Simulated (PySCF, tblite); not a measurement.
# C₃H₉BrOSi: geometry, infrared bands and NMR shifts

What infrared bands and NMR shifts should C₃H₉BrOSi (`CCOC[SiH2]Br`) show?

Computed with tblite 0.8.0 and PySCF 2.14.0, with density-fitted response routines of our own, on a single molecule in the gas phase. Atoms are numbered from 0 throughout.

### 1 The molecule as given

15 atoms, charge 0, multiplicity 1; geometry from: force field or distance geometry start.

Bonds of the start (Å): C0–C1 1.51, C1–O2 1.45, O2–C3 1.43, C3–Si4 1.89, Si4–Br5 2.22, C0–H6 1.09, C0–H7 1.10, C0–H8 1.10, C1–H9 1.08, C1–H10 1.09, C3–H11 1.09, C3–H12 1.08, Si4–H13 1.48, Si4–H14 1.48.

### 2 Geometry optimisation with GFN2-xTB

The job: settings as JSON, then the geometry in Å.

```
{"job": {"kind": "relax", "xc": "GFN2-xTB", "basis": "xTB"}, "charge": 0, "multiplicity": 1}
C     -2.602100     0.096800    -0.006600
C     -1.241600     0.685900    -0.281200
O     -0.248300    -0.291700     0.103200
C      1.080100     0.196200    -0.131100
Si     2.467500    -0.997700     0.334300
Br     4.402200    -0.002500    -0.120700
H     -2.755800    -0.819100    -0.582300
H     -3.389000     0.816400    -0.272700
H     -2.715800    -0.165100     1.053100
H     -1.137500     0.921500    -1.330500
H     -1.100100     1.591100     0.318300
H      1.214100     1.105100     0.460300
H      1.176800     0.444200    -1.174200
H      2.451000    -1.335300     1.772700
H      2.394300    -2.237700    -0.473900
```

The run is started by

```bash
> OMP_NUM_THREADS=1 python probes_run.py task.json out
```

The driver reads the jobs from task.json and runs them one after another.

What it wrote:

```text
step      E/eV     max force
  0    -569.44107    1.283
  1    -569.50261    0.640
  2    -569.51889    0.386
  3    -569.53094    0.378
  4    -569.54906    0.413
  5    -569.56068    0.303
  6    -569.56493    0.127
  7    -569.56646    0.092
  8    -569.56758    0.102
  9    -569.56889    0.116
 10    -569.57027    0.109
 11    -569.57148    0.088
 12    -569.57278    0.129
 13    -569.57459    0.200
 14    -569.57688    0.205
 15    -569.57864    0.111
 16    -569.57946    0.081
 17    -569.58000    0.077
 18    -569.58075    0.114
 19    -569.58189    0.143
 20    -569.58347    0.119
 21    -569.58538    0.117
 22    -569.58770    0.118
 23    -569.59053    0.166
 24    -569.59328    0.184
 25    -569.59518    0.108
 26    -569.59609    0.085
 27    -569.59662    0.069
 28    -569.59730    0.082
 29    -569.59801    0.078
 30    -569.59853    0.057
 31    -569.59878    0.037
 32    -569.59891    0.027
 33    -569.59902    0.027
 34    -569.59912    0.025
 35    -569.59922    0.026
 36    -569.59928    0.023
 37    -569.59933    0.018
 38    -569.59936    0.013
 39    -569.59938    0.008
```

The steps of the relaxation: (not every step is listed)

| step | energy from step 0 (eV) | largest force (eV/Å) |
| --- | --- | --- |
| 0 | 0.0000 | 1.2831 |
| 1 | -0.0615 | 0.6402 |
| 2 | -0.0778 | 0.3860 |
| 3 | -0.0899 | 0.3784 |
| 4 | -0.1080 | 0.4131 |
| 5 | -0.1196 | 0.3027 |
| 6 | -0.1239 | 0.1266 |
| 7 | -0.1254 | 0.0921 |
| 8 | -0.1265 | 0.1022 |
| 10 | -0.1292 | 0.1086 |
| 12 | -0.1317 | 0.1292 |
| 14 | -0.1358 | 0.2047 |
| 16 | -0.1384 | 0.0810 |
| 18 | -0.1397 | 0.1143 |
| 20 | -0.1424 | 0.1185 |
| 22 | -0.1466 | 0.1181 |
| 24 | -0.1522 | 0.1838 |
| 26 | -0.1550 | 0.0850 |
| 28 | -0.1562 | 0.0820 |
| 30 | -0.1575 | 0.0566 |
| 32 | -0.1578 | 0.0268 |
| 34 | -0.1581 | 0.0248 |
| 35 | -0.1581 | 0.0257 |
| 36 | -0.1582 | 0.0226 |
| 37 | -0.1583 | 0.0178 |
| 38 | -0.1583 | 0.0132 |
| 39 | -0.1583 | 0.0081 |

Distances of close pairs at the start and the end, largest changes first:

| bond | before (Å) | after (Å) | change (Å) |
| --- | --- | --- | --- |
| C1–O2 | 1.446 | 1.411 | -0.034 |
| Si4–H14 | 1.482 | 1.454 | -0.028 |
| C3–H12 | 1.077 | 1.101 | +0.025 |
| O2–C3 | 1.434 | 1.410 | -0.024 |
| Si4–H13 | 1.478 | 1.454 | -0.023 |
| C1–H9 | 1.080 | 1.102 | +0.021 |
| C0–H7 | 1.099 | 1.086 | -0.013 |
| C0–H8 | 1.097 | 1.087 | -0.011 |

The final coordinates are the input of the step that follows.

### 3 Infrared spectrum with GFN2-xTB

The job: settings as JSON, then the geometry in Å.

```
{"job": {"kind": "ir", "xc": "GFN2-xTB", "basis": "xTB"}, "charge": 0, "multiplicity": 1}
C     -2.529577    -0.006885     0.035814
C     -1.213110     0.684518    -0.272044
O     -0.152355    -0.186595     0.056016
C      1.125364     0.356691    -0.190623
Si     2.312530    -1.021327     0.340538
Br     4.369755    -0.270077    -0.009275
H     -2.612149    -0.922046    -0.544169
H     -3.358118     0.649963    -0.212415
H     -2.577091    -0.260565     1.091338
H     -1.155615     0.948640    -1.340136
H     -1.118894     1.614498     0.311156
H      1.269534     1.284891     0.384338
H      1.234615     0.624361    -1.253324
H      2.225309    -1.285399     1.768103
H      2.175388    -2.202678    -0.496609
```

What it wrote:

```text
mode    cm-1     km/mol
  1      32.4      5.06
  2      65.9      7.74
  3      83.5      3.55
  4     118.0      7.96
  5     148.0      5.76
  6     203.9      0.93
  7     285.3      6.21
  8     419.7     11.31
  9     441.5     11.64
 10     460.2     67.74
 11     570.2      7.58
 12     711.6    471.45
 13     762.6    217.23
 14     789.3     87.66
 15     805.9     30.19
 16     842.1      9.10
 17     916.6     17.29
 18    1062.9     20.12
 19    1104.9     50.62
 20    1135.1     72.50
 21    1151.2      6.17
 22    1192.2     23.05
 23    1256.1      3.50
 24    1286.9      1.76
 25    1351.9     14.63
 26    1402.7     13.08
 27    1475.4      3.63
 28    1489.4      8.83
 29    1494.0      2.33
 30    1499.6      1.26
 31    2332.9    298.07
 32    2344.4    117.71
 33    2822.4     66.34
 34    2839.2     67.25
 35    2859.8     54.64
 36    2874.8     67.08
 37    3047.8     26.87
 38    3049.4     18.06
 39    3052.0     28.51
```

The strongest bands and the atoms that carry them (share of the mass-weighted mode):

| cm⁻¹ | km/mol | atoms |
| --- | --- | --- |
| 460 | 67.7 | H14 38 %, H13 38 %, Si4 13 % |
| 712 | 471.4 | H14 44 %, H13 44 % |
| 763 | 217.2 | H13 48 %, H14 48 % |
| 789 | 87.7 | C3 47 %, Si4 27 %, H11 10 %, H12 10 % |
| 1135 | 72.5 | C1 36 %, O2 18 %, H7 13 %, C0 11 % |
| 2333 | 298.1 | H13 48 %, H14 47 % |
| 2344 | 117.7 | H14 49 %, H13 49 % |
| 2839 | 67.2 | H9 46 %, H10 45 % |

### 4 Nuclear shieldings: PBE0/pcSseg-1

Settings changed since step 3:

```diff
@@ -1,2 +1,2 @@
-{"job": {"kind": "ir", "xc": "GFN2-xTB", "basis": "xTB"}, "charge": 0, "multiplicity": 1}
+{"job": {"kind": "nmr", "xc": "PBE0", "basis": "pcSseg-1"}, "charge": 0, "multiplicity": 1}
 C     -2.529577    -0.006885     0.035814
```

Level: GIAO PBE0/pcSseg-1 NMR shielding, non-relativistic, gas phase.

What it wrote:

```text
coarse grid: 56712 points
cycle   1  E = -3057.6117656237  dE = -7.378e-01  |g| = 8.658e-01  |ddm| = 3.383e+00
cycle   2  E = -3057.5585538873  dE =  5.321e-02  |g| = 8.469e-01  |ddm| = 1.142e+00
cycle   3  E = -3057.6709420457  dE = -1.124e-01  |g| = 2.595e-01  |ddm| = 8.645e-01
cycle   4  E = -3057.6819741641  dE = -1.103e-02  |g| = 4.265e-02  |ddm| = 1.799e-01
cycle   5  E = -3057.6822859993  dE = -3.118e-04  |g| = 1.151e-02  |ddm| = 3.695e-02
cycle   6  E = -3057.6823165388  dE = -3.054e-05  |g| = 1.757e-03  |ddm| = 8.803e-03
cycle   7  E = -3057.6823169197  dE = -3.809e-07  |g| = 4.579e-04  |ddm| = 1.579e-03
final grid: 118184 points
cycle   8  E = -3057.6823525334  dE = -3.117e-08  |g| = 4.926e-04  |ddm| = 1.276e-03
cycle   9  E = -3057.6823525250  dE =  8.338e-09  |g| = 5.363e-04  |ddm| = 8.018e-04
cycle  10  E = -3057.6823525727  dE = -4.768e-08  |g| = 4.774e-05  |ddm| = 4.014e-04
cycle  11  E = -3057.6823525732  dE = -4.575e-10  |g| = 7.500e-06  |ddm| = 4.015e-05
converged SCF energy = -3057.6823525732

GIAO shielding tensors (ppm)
atom      isotropic    diamagn.    paramagn.     s11        s22        s33       span
  0 C      168.959     246.966     -78.007    153.104    167.722    186.051     32.947
  1 C      111.148     245.668    -134.520     74.654     92.382    166.407     91.753
  2 O      308.711     400.321     -91.611    277.275    315.123    333.735     56.460
  3 C      119.904     250.689    -130.785     82.194     92.293    185.224    103.030
  4 Si     374.117     876.730    -502.612    359.854    360.702    401.795     41.940
  5 Br    2819.499    3123.348    -303.849   2713.200   2858.930   2886.367    173.167
  6 H       30.314      29.832       0.482     26.403     28.798     35.741      9.338
  7 H       30.754      27.674       3.081     26.745     27.770     37.749     11.004
  8 H       30.313      29.863       0.449     26.401     28.793     35.743      9.342
  9 H       28.165      31.300      -3.134     24.183     27.871     32.442      8.259
 10 H       28.167      31.337      -3.170     24.188     27.870     32.442      8.254
 11 H       28.062      31.240      -3.177     24.230     27.778     32.179      7.949
 12 H       28.062      31.194      -3.132     24.226     27.778     32.184      7.958
 13 H       26.484      27.946      -1.462     21.713     25.648     32.090     10.377
 14 H       26.484      27.928      -1.444     21.712     25.650     32.091     10.380
```

Run time: 45 s. Hardware: 1 thread of Arm Neoverse N1, shared host; peak memory 0.77 GiB.

The references, computed at this level on geometries of the same kind, shield at (ppm): 1H TMS 31.72, 13C TMS 186.9, 29Si TMS 349.2, 17O H2O 336.1, 79Br HBr 2622. Their shielding less the atom's gives the shift. The references are single molecules in the gas phase, so shifts against H2O, NH3, PH3, H3PO4 or CFCl3 are not on the usual liquid scales and can be off by tens of ppm. Atoms listed in one row are averaged.

| atoms | environment | σ (ppm) | δ (ppm) | δ scaled to CDCl3 |
| --- | --- | --- | --- | --- |
| C1 | sp3 CH2 bonded to O | 111.1 | 75.8 | 72.0 |
| C3 | sp3 CH2 bonded to O and Si | 119.9 | 67.0 | 63.5 |
| C0 | methyl carbon | 169.0 | 18.0 | 15.6 |
| H13, H14 | hydrogen on a silicon bonded to C, Br | 26.48 | 5.23 | – |
| H11, H12 | hydrogen on an sp3 CH2 bonded to O and Si | 28.06 | 3.65 | 3.55 |
| H9, H10 | hydrogen on an sp3 CH2 bonded to O | 28.17 | 3.55 | 3.45 |
| H6, H7, H8 | hydrogen on a methyl carbon | 30.46 | 1.26 | 1.29 |
| O2 | ether oxygen | 308.7 | 27.4 | – |
| Si4 | silicon bonded to C, Br, 2 H | 374.1 | -25.0 | – |
| Br5 | bromine bonded to Si | 2819 | -197 | – |

The scaled column applies a straight-line fit of computed shieldings to shifts measured in CDCl3, with any fitted terms for Cl, Br or S neighbours (root-mean-square error 0.16 ppm for H, 1.9 ppm for C).

The run also stored atomic charges by several schemes (e):

| atoms | Mulliken | IAO | Hirshfeld | ESP fit |
| --- | --- | --- | --- | --- |
| C0 | -0.28 | -0.42 | -0.12 | -0.36 |
| C1 | 0.01 | -0.04 | 0.01 | 0.23 |
| O2 | -0.54 | -0.40 | -0.14 | -0.25 |
| C3 | -0.23 | -0.34 | -0.09 | -0.12 |
| Si4 | 0.75 | 0.76 | 0.34 | 0.16 |
| Br5 | -0.39 | -0.28 | -0.13 | -0.17 |

Mayer bond orders: C0–C1 1.07, C1–O2 0.90, O2–C3 0.89, C3–Si4 0.91, Si4–Br5 0.91.

### 5 Results

| quantity | value |
| --- | --- |
| strongest single infrared mode (GFN2-xTB) | 712 cm⁻¹, 471 km/mol |
| zero-point energy (GFN2-xTB) | 71.2 kcal/mol |
| 13C shifts against TMS (PBE0/pcSseg-1) | 75.8, 67.0, 18.0 ppm |
| 1H shifts against TMS (PBE0/pcSseg-1, means over atoms taken as alike) | 5.23, 3.65, 3.55, 1.26 ppm |
| 17O shifts against H2O (PBE0/pcSseg-1) | 27.4 ppm |
| 29Si shifts against TMS (PBE0/pcSseg-1) | -25.0 ppm |
| 79Br shifts against HBr (PBE0/pcSseg-1) | -197 ppm |

In words: The optimisation took 39 steps and gained 0.158 eV; among the close pairs (by a distance rule), C1–O2 changed most, from 1.446 to 1.411 Å. No mode is imaginary among the 39: a minimum at this level. The strongest single mode, at 712 cm⁻¹, moves mainly H14 and H13. GFN2-xTB is a fitted tight-binding method: band positions and strengths are rough. Its intensities can rank the bands wrongly. C1 (sp3 CH2 bonded to O) lies farthest downfield among carbon, at 75.8 ppm; deshielded by the electronegative neighbour. At PBE0/pcSseg-1: The largest span, 173 ppm, is at Br5, where the paramagnetic term is -304 ppm. Spin-orbit coupling is left out, which matters for shieldings and couplings at and beside the heavy atoms.
